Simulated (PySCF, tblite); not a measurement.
# C4H9BOS: geometry, infrared bands and NMR shifts

What infrared bands and NMR shifts should C4H9BOS (`CSB1CCOC1`) show?

Computed with tblite 0.8.0 and PySCF 2.14.0, with density-fitted response routines of our own, on a single molecule in the gas phase. Atoms are numbered from 0 throughout.

## (1) Starting geometry

16 atoms, charge 0, multiplicity 1; geometry from: force field or distance geometry start.

Bonds of the start (Å): C0–S1 1.82, S1–B2 1.87, B2–C3 1.55, C3–C4 1.52, C4–O5 1.41, O5–C6 1.41, C6–B2 1.58, C0–H7 1.12, C0–H8 1.11, C0–H9 1.10, C3–H10 1.10, C3–H11 1.13, C4–H12 1.11, C4–H13 1.10, C6–H14 1.11, C6–H15 1.13.

## (2) Geometry optimisation with GFN2-xTB

Job settings and geometry (Å):

```
{"job": {"kind": "relax", "xc": "GFN2-xTB", "basis": "xTB"}, "charge": 0, "multiplicity": 1}
C      2.824000    -0.336100     0.253700
S      1.409400    -0.597100     1.373800
B      0.141900     0.035700     0.158300
C     -0.912600    -0.899300    -0.498400
C     -2.200800    -0.121900    -0.284700
O     -1.919300     1.258300    -0.165300
C     -0.632000     1.384900     0.406900
H      2.902900     0.747400    -0.004000
H      2.692700    -0.941900    -0.666400
H      3.746800    -0.649000     0.765000
H     -0.685600    -1.033700    -1.571000
H     -0.956300    -1.894500     0.024400
H     -2.882400    -0.276800    -1.147700
H     -2.719700    -0.471000     0.622700
H     -0.091800     2.226300    -0.073400
H     -0.724900     1.577600     1.512700
```

On the command line:

```sh
$ OMP_NUM_THREADS=1 python probes_run.py task.json out
```

This one command runs all jobs of the session in turn.

Standard output:

```text
step      E/eV     max force
  0    -589.43348    1.678
  1    -589.56024    1.317
  2    -589.63250    0.785
  3    -589.67116    0.472
  4    -589.70024    0.430
  5    -589.71596    0.344
  6    -589.72970    0.281
  7    -589.73888    0.209
  8    -589.74615    0.232
  9    -589.75311    0.276
 10    -589.76044    0.221
 11    -589.76751    0.232
 12    -589.77402    0.181
 13    -589.78037    0.225
 14    -589.78666    0.226
 15    -589.79138    0.149
 16    -589.79416    0.119
 17    -589.79587    0.107
 18    -589.79713    0.106
 19    -589.79819    0.096
 20    -589.79908    0.078
 21    -589.79992    0.083
 22    -589.80084    0.097
 23    -589.80195    0.097
 24    -589.80333    0.102
 25    -589.80510    0.154
 26    -589.80728    0.161
 27    -589.80982    0.138
 28    -589.81269    0.175
 29    -589.81631    0.190
 30    -589.82206    0.304
 31    -589.83100    0.336
 32    -589.84125    0.317
 33    -589.85230    0.298
 34    -589.86468    0.306
 35    -589.87115    0.353
 36    -589.87743    0.544
 37    -589.88564    0.267
 38    -589.89039    0.113
 39    -589.89442    0.147
 40    -589.89754    0.181
 41    -589.90252    0.188
 42    -589.90762    0.163
 43    -589.91288    0.175
 44    -589.91894    0.207
 45    -589.92836    0.294
 46    -589.93876    0.306
 47    -589.94753    0.296
 48    -589.95561    0.265
 49    -589.96526    0.268
 50    -589.98270    0.380
 51    -590.00641    0.369
 52    -590.02880    0.482
 53    -590.04373    0.380
 54    -590.06278    0.401
 55    -590.08482    0.512
 56    -590.12756    0.518
 57    -590.17081    0.730
 58    -590.19101    0.510
 59    -590.22223    0.398
 60    -590.24531    0.310
 61    -590.26078    0.283
 62    -590.27304    0.239
 63    -590.28228    0.220
 64    -590.29221    0.229
 65    -590.30115    0.277
 66    -590.31173    0.232
 67    -590.32031    0.264
 68    -590.32901    0.230
 69    -590.33676    0.286
 70    -590.34507    0.255
 71    -590.35131    0.195
 72    -590.35554    0.143
 73    -590.35853    0.179
 74    -590.36086    0.174
 75    -590.36344    0.138
 76    -590.36591    0.113
 77    -590.36861    0.176
 78    -590.36991    0.137
 79    -590.37121    0.075
 80    -590.37175    0.046
 81    -590.37217    0.042
 82    -590.37261    0.074
 83    -590.37336    0.081
 84    -590.37459    0.089
 85    -590.37640    0.127
 86    -590.37882    0.134
 87    -590.38194    0.126
 88    -590.38629    0.172
 89    -590.39278    0.223
 90    -590.40246    0.278
 91    -590.41432    0.327
 92    -590.42591    0.260
 93    -590.43023    0.242
 94    -590.41806    0.533
 95    -590.43556    0.116
 96    -590.43709    0.117
 97    -590.43936    0.103
 98    -590.44288    0.113
 99    -590.44434    0.084
100    -590.44569    0.078
101    -590.44628    0.065
102    -590.44695    0.053
103    -590.44750    0.063
104    -590.44800    0.052
105    -590.44833    0.047
106    -590.44862    0.048
107    -590.44899    0.054
108    -590.44947    0.061
109    -590.44998    0.051
110    -590.45041    0.052
111    -590.45080    0.044
112    -590.45123    0.057
113    -590.45172    0.058
114    -590.45220    0.054
115    -590.45259    0.055
116    -590.45288    0.046
117    -590.45313    0.038
118    -590.45336    0.033
119    -590.45356    0.031
120    -590.45371    0.029
121    -590.45384    0.032
122    -590.45400    0.028
123    -590.45420    0.032
124    -590.45443    0.040
125    -590.45465    0.043
126    -590.45481    0.036
127    -590.45494    0.028
128    -590.45505    0.027
129    -590.45519    0.031
130    -590.45536    0.037
131    -590.45558    0.037
132    -590.45584    0.031
133    -590.45608    0.033
134    -590.45628    0.035
135    -590.45643    0.029
136    -590.45656    0.032
137    -590.45671    0.035
138    -590.45693    0.043
139    -590.45735    0.048
140    -590.45799    0.068
141    -590.45875    0.074
142    -590.45933    0.090
143    -590.45950    0.073
144    -590.45992    0.028
145    -590.46002    0.028
146    -590.46015    0.029
147    -590.46021    0.022
148    -590.46028    0.022
149    -590.46031    0.010
```

Step by step: (not every step is listed)

| step | energy from step 0 (eV) | largest force (eV/Å) |
| --- | --- | --- |
| 0 | 0.0000 | 1.6785 |
| 1 | -0.1268 | 1.3172 |
| 2 | -0.1990 | 0.7848 |
| 3 | -0.2377 | 0.4724 |
| 4 | -0.2668 | 0.4297 |
| 5 | -0.2825 | 0.3438 |
| 6 | -0.2962 | 0.2813 |
| 7 | -0.3054 | 0.2091 |
| 8 | -0.3127 | 0.2321 |
| 21 | -0.3664 | 0.0828 |
| 34 | -0.4312 | 0.3056 |
| 47 | -0.5140 | 0.2963 |
| 60 | -0.8118 | 0.3099 |
| 73 | -0.9250 | 0.1794 |
| 86 | -0.9453 | 0.1341 |
| 99 | -1.0109 | 0.0842 |
| 112 | -1.0177 | 0.0567 |
| 125 | -1.0212 | 0.0430 |
| 138 | -1.0235 | 0.0430 |
| 144 | -1.0264 | 0.0282 |
| 145 | -1.0265 | 0.0282 |
| 146 | -1.0267 | 0.0295 |
| 147 | -1.0267 | 0.0222 |
| 148 | -1.0268 | 0.0217 |
| 149 | -1.0268 | 0.0095 |

Close pairs (by a distance rule), those that changed most:

| bond | before (Å) | after (Å) | change (Å) |
| --- | --- | --- | --- |
| S1–B2 | 1.867 | 1.756 | -0.111 |
| C3–H11 | 1.125 | 1.089 | -0.036 |
| C0–H7 | 1.117 | 1.085 | -0.032 |
| B2–C3 | 1.555 | 1.584 | +0.029 |
| C0–H8 | 1.109 | 1.085 | -0.025 |
| C6–H15 | 1.126 | 1.105 | -0.022 |
| C3–C4 | 1.520 | 1.540 | +0.020 |
| C4–H12 | 1.111 | 1.091 | -0.020 |

The end geometry stands in the next job.

## (3) Harmonic vibrations with GFN2-xTB

Job settings and geometry (Å):

```
{"job": {"kind": "ir", "xc": "GFN2-xTB", "basis": "xTB"}, "charge": 0, "multiplicity": 1}
C      2.788782     0.101512     0.556678
S      1.628664    -1.299649     0.356393
B      0.104866    -0.503688    -0.001446
C     -1.289294    -1.195719    -0.293555
C     -2.254365     0.001108    -0.204631
O     -1.535890     1.167538    -0.554514
C     -0.191744     1.056061    -0.084898
H      2.437827     0.753949     1.349098
H      2.862830     0.645353    -0.379154
H      3.752150    -0.322310     0.819510
H     -1.307615    -1.611090    -1.304406
H     -1.586500    -1.998216     0.379684
H     -3.103551    -0.063743    -0.886508
H     -2.633717     0.095585     0.825570
H      0.429909     1.636682    -0.772993
H     -0.109950     1.545570     0.901860
```

Standard output:

```text
mode    cm-1     km/mol
  1      92.4      0.67
  2     108.1      6.61
  3     128.5      4.43
  4     148.4      4.07
  5     203.4      7.58
  6     291.1      0.95
  7     295.9      2.91
  8     397.6      0.27
  9     615.0     10.35
 10     658.6      3.22
 11     718.7      8.54
 12     754.5      3.15
 13     825.1     45.51
 14     933.3     24.33
 15     938.0      5.46
 16     950.3     17.74
 17     954.9     15.66
 18     996.2     28.02
 19    1029.5     47.33
 20    1069.7     83.72
 21    1094.2     78.02
 22    1148.4      3.01
 23    1163.0     25.14
 24    1207.2     34.49
 25    1239.9     11.58
 26    1270.5      9.63
 27    1316.0      2.02
 28    1318.1      8.52
 29    1443.9      2.83
 30    1451.0     13.80
 31    1452.3      8.62
 32    1455.4      7.54
 33    1486.4      0.33
 34    2801.2     47.70
 35    2841.1     80.50
 36    2939.3     25.12
 37    2958.5     25.16
 38    2980.9     45.98
 39    3008.5     21.65
 40    3042.7      2.70
 41    3050.3      6.47
 42    3064.0      2.14
```

Which atoms move in the most intense modes:

| cm⁻¹ | km/mol | atoms |
| --- | --- | --- |
| 825 | 45.5 | B2 20 %, C6 14 %, C3 13 %, H15 10 % |
| 1030 | 47.3 | B2 37 %, C4 20 %, C3 12 % |
| 1070 | 83.7 | B2 60 %, C3 11 % |
| 1094 | 78.0 | O5 27 %, B2 26 %, C4 20 %, C6 17 % |
| 1207 | 34.5 | H12 23 %, H15 13 %, O5 11 %, C3 11 % |
| 2801 | 47.7 | H15 91 % |
| 2841 | 80.5 | H13 92 % |
| 2981 | 46.0 | H12 90 % |

## (4) Nuclear shieldings: PBE0/pcSseg-1

The job, as its differences from that of step 3:

```diff
@@ -1,2 +1,2 @@
-{"job": {"kind": "ir", "xc": "GFN2-xTB", "basis": "xTB"}, "charge": 0, "multiplicity": 1}
+{"job": {"kind": "nmr", "xc": "PBE0", "basis": "pcSseg-1"}, "charge": 0, "multiplicity": 1}
 C      2.788782     0.101512     0.556678
```

Method: GIAO PBE0/pcSseg-1 NMR shielding, non-relativistic, gas phase.

Standard output:

```text
coarse grid: 13720 points
cycle   1  E = -655.5106584338  dE =  8.240e-01  |g| = 5.708e-01  |ddm| = 3.516e+00
cycle   2  E = -655.4581996515  dE =  5.246e-02  |g| = 7.980e-01  |ddm| = 1.299e+00
cycle   3  E = -655.5780145835  dE = -1.198e-01  |g| = 8.881e-02  |ddm| = 8.304e-01
cycle   4  E = -655.5794187746  dE = -1.404e-03  |g| = 3.156e-02  |ddm| = 9.221e-02
cycle   5  E = -655.5796346268  dE = -2.159e-04  |g| = 7.614e-03  |ddm| = 2.973e-02
cycle   6  E = -655.5796466520  dE = -1.203e-05  |g| = 2.718e-03  |ddm| = 9.591e-03
cycle   7  E = -655.5796484491  dE = -1.797e-06  |g| = 5.056e-04  |ddm| = 3.287e-03
final grid: 127344 points
cycle   8  E = -655.6323449179  dE = -2.840e-05  |g| = 1.264e-02  |ddm| = 2.889e-02
cycle   9  E = -655.6323109236  dE =  3.399e-05  |g| = 1.823e-02  |ddm| = 2.080e-02
cycle  10  E = -655.6323776088  dE = -6.669e-05  |g| = 1.244e-03  |ddm| = 1.289e-02
cycle  11  E = -655.6323779234  dE = -3.146e-07  |g| = 2.210e-04  |ddm| = 1.204e-03
cycle  12  E = -655.6323779345  dE = -1.103e-08  |g| = 6.153e-05  |ddm| = 3.020e-04
cycle  13  E = -655.6323779354  dE = -9.414e-10  |g| = 2.128e-05  |ddm| = 9.762e-05
converged SCF energy = -655.6323779354

GIAO shielding tensors (ppm)
atom      isotropic    diamagn.    paramagn.     s11        s22        s33       span
  0 C      168.550     251.747     -83.197    155.178    161.378    189.094     33.916
  1 S      482.660    1058.687    -576.027    281.884    573.699    592.399    310.515
  2 B       22.127     190.101    -167.974    -26.261     -8.993    101.635    127.896
  3 C      157.303     253.591     -96.288    140.307    159.172    172.429     32.122
  4 C      111.791     244.895    -133.104     65.638    103.201    166.535    100.897
  5 O      291.092     396.066    -104.974    207.221    290.768    375.285    168.064
  6 C      113.922     251.890    -137.968     82.376     99.092    160.299     77.923
  7 H       29.532      30.858      -1.326     24.653     28.254     35.689     11.036
  8 H       29.473      30.695      -1.222     24.673     27.833     35.915     11.242
  9 H       29.598      28.490       1.108     24.187     27.111     37.495     13.309
 10 H       29.993      30.576      -0.583     25.192     28.742     36.046     10.854
 11 H       30.212      30.610      -0.398     26.186     28.892     35.559      9.373
 12 H       27.183      28.580      -1.397     22.505     26.372     32.672     10.167
 13 H       27.870      29.695      -1.825     22.504     27.562     33.545     11.041
 14 H       27.340      31.565      -4.225     22.447     27.347     32.225      9.778
 15 H       27.778      31.019      -3.241     22.256     28.224     32.853     10.597
```

It took 51 s on 1 thread of Arm Neoverse N1, shared host; peak memory 0.77 GiB.

Shifts follow as δ = σ(reference) − σ, with reference shieldings (ppm) from runs at the same level and on the same kind of geometry: ¹H TMS 31.72, ¹³C TMS 186.9, ¹⁷O H2O 336.1, ¹¹B BF3·OEt2 100.1, ³³S CS2 504. The references are single molecules in the gas phase, so shifts against H2O, NH3, PH3, H3PO4 or CFCl3 are not on the usual liquid scales and can be off by tens of ppm. Atoms listed in one row are averaged.

| atoms | environment | σ (ppm) | δ (ppm) | δ scaled to CDCl3 |
| --- | --- | --- | --- | --- |
| C4 | sp3 CH2 bonded to O | 111.8 | 75.1 | 71.4 |
| C6 | sp3 CH2 bonded to B and O | 113.9 | 73.0 | 69.3 |
| C3 | sp3 CH2 bonded to B | 157.3 | 29.6 | 27.0 |
| C0 | methyl carbon bonded to S | 168.5 | 18.4 | 11.6 |
| H12, H13 | hydrogen on an sp3 CH2 bonded to O | 27.53 | 4.19 | 4.06 |
| H14, H15 | hydrogen on an sp3 CH2 bonded to B and O | 27.56 | 4.16 | 4.03 |
| H7, H8, H9 | hydrogen on a methyl carbon bonded to S | 29.53 | 2.18 | 2.16 |
| H10, H11 | hydrogen on an sp3 CH2 bonded to B | 30.10 | 1.61 | 1.63 |
| S1 | sulfur bonded to C, B | 483 | 21 | – |
| B2 | boron bonded to 2 C, S, in a 5-membered ring | 22.1 | 77.9 | – |
| O5 | ether oxygen | 291.1 | 45.0 | – |

The scaled column applies a straight-line fit of computed shieldings to shifts measured in CDCl3, with any fitted terms for Cl, Br or S neighbours (root-mean-square error 0.16 ppm for H, 1.9 ppm for C).

The run also stored atomic charges by several schemes (e):

| atoms | Mulliken | IAO | Hirshfeld | ESP fit |
| --- | --- | --- | --- | --- |
| C0 | -0.39 | -0.50 | -0.11 | -0.30 |
| S1 | -0.16 | 0.15 | -0.01 | -0.25 |
| B2 | 0.41 | 0.07 | 0.12 | 0.34 |
| C3 | -0.51 | -0.42 | -0.15 | -0.42 |
| C4 | 0.08 | -0.04 | 0.00 | 0.25 |
| O5 | -0.52 | -0.40 | -0.17 | -0.50 |
| C6 | -0.13 | -0.20 | -0.08 | 0.16 |

Mayer bond orders: C0–S1 1.00, S1–B2 1.28, B2–C3 0.96, C3–C4 1.04, C4–O5 0.93, O5–C6 0.90, C6–B2 1.00.

Ring of atoms B2, C3, C4, O5, C6: NICS(0) -2.0, NICS(1) -2.6, NICS(1)zz -3.8 ppm (means of both faces).

Orbitals, density, ELF and potential are computed afterwards from the orbital file.

Frontier orbitals at PBE0/pcSseg-1, with the share of their density that lies nearest to each atom:

| orbital | energy (eV) | lies on |
| --- | --- | --- |
| HOMO | -6.99 | O5 62 %; H13, H15 about 9 % each |
| LUMO | -0.60 | B2 53 %; S1 16 %; H10, H15 about 6 % each |

ELF in a plane through or near 9 of the atoms.

Values, 10 rows by 14 columns:
```
0.00 0.00 0.00 0.00 0.00 0.00 0.00 0.00 0.00 0.00 0.00 0.00 0.00 0.00
0.00 0.00 0.00 0.00 0.09 0.33 0.10 0.00 0.00 0.00 0.00 0.00 0.00 0.00
0.00 0.00 0.00 0.01 0.62 0.94 0.60 0.01 0.17 0.24 0.03 0.00 0.00 0.00
0.00 0.00 0.70 0.34 0.48 0.60 0.67 0.44 0.50 0.59 0.06 0.00 0.00 0.00
0.00 0.02 0.99 0.98 0.64 0.54 0.85 0.30 0.45 0.76 0.22 0.14 0.00 0.00
0.00 0.00 0.14 0.44 0.69 0.06 0.66 0.91 0.09 0.31 0.99 0.96 0.01 0.00
0.00 0.00 0.01 0.09 0.19 0.01 0.48 0.46 0.66 0.60 0.40 0.45 0.00 0.00
0.00 0.00 0.00 0.00 0.01 0.02 0.40 0.28 0.73 0.74 0.02 0.00 0.00 0.00
0.00 0.00 0.00 0.00 0.00 0.00 0.02 0.01 0.04 0.05 0.00 0.00 0.00 0.00
0.00 0.00 0.00 0.00 0.00 0.00 0.00 0.00 0.00 0.00 0.00 0.00 0.00 0.00
```
The map spans 12.7 Å across and 8.8 Å up, centred on the molecule. Atoms in the plane (x, y in Å): C0 (-2.8, 0.2), S1 (-1.5, 1.5), B2 (0.0, 0.5), C3 (1.5, 1.0), C4 (2.2, -0.3), O5 (1.5, -1.3), C6 (0.1, -1.1), H9 (-3.8, 0.8), H12 (3.2, -0.3).

On the surface of density 0.002 e/bohr³ the electrostatic potential runs from -1.68 V near O5 to 1.06 V near H7.

## (5) Outcome

| quantity | value |
| --- | --- |
| strongest single infrared mode (GFN2-xTB) | 1070 cm⁻¹, 84 km/mol |
| zero-point energy (GFN2-xTB) | 79.8 kcal/mol |
| ¹³C shifts against TMS (PBE0/pcSseg-1) | 75.1, 73.0, 29.6, 18.4 ppm |
| ¹H shifts against TMS (PBE0/pcSseg-1, means over atoms taken as alike) | 4.19, 4.16, 2.18, 1.61 ppm |
| ³³S shifts against CS2 (PBE0/pcSseg-1) | 21 ppm |
| ¹¹B shifts against BF3·OEt2 (PBE0/pcSseg-1) | 77.9 ppm |
| ¹⁷O shifts against H2O (PBE0/pcSseg-1) | 45.0 ppm |
| surface potential, least and greatest | -1.68 V and 1.06 V |

In words: The optimisation took 149 steps and gained 1.027 eV; among the close pairs (by a distance rule), S1–B2 changed most, from 1.867 to 1.756 Å. No mode is imaginary among the 42: a minimum at this level. The strongest single mode, at 1070 cm⁻¹, moves mainly B2. GFN2-xTB is a fitted tight-binding method: band positions and strengths are rough. Its intensities can rank the bands wrongly. The most deshielded carbon is C4 (sp3 CH2 bonded to O), at 75.1 ppm: pulled downfield by the heteroatom. The most deshielded hydrogen is H12, H13 (mean) (hydrogen on an sp3 CH2 bonded to O), at 4.19 ppm: its carbon carries O, which withdraws density. At PBE0/pcSseg-1: The widest tensor belongs to S1: span 311 ppm, with a paramagnetic part of -576 ppm. At PBE0/pcSseg-1, counted by nearest atom on the grid, the HOMO lies on O5 62 %; H13, H15 about 9 % each, the LUMO on B2 53 %; S1 16 %.
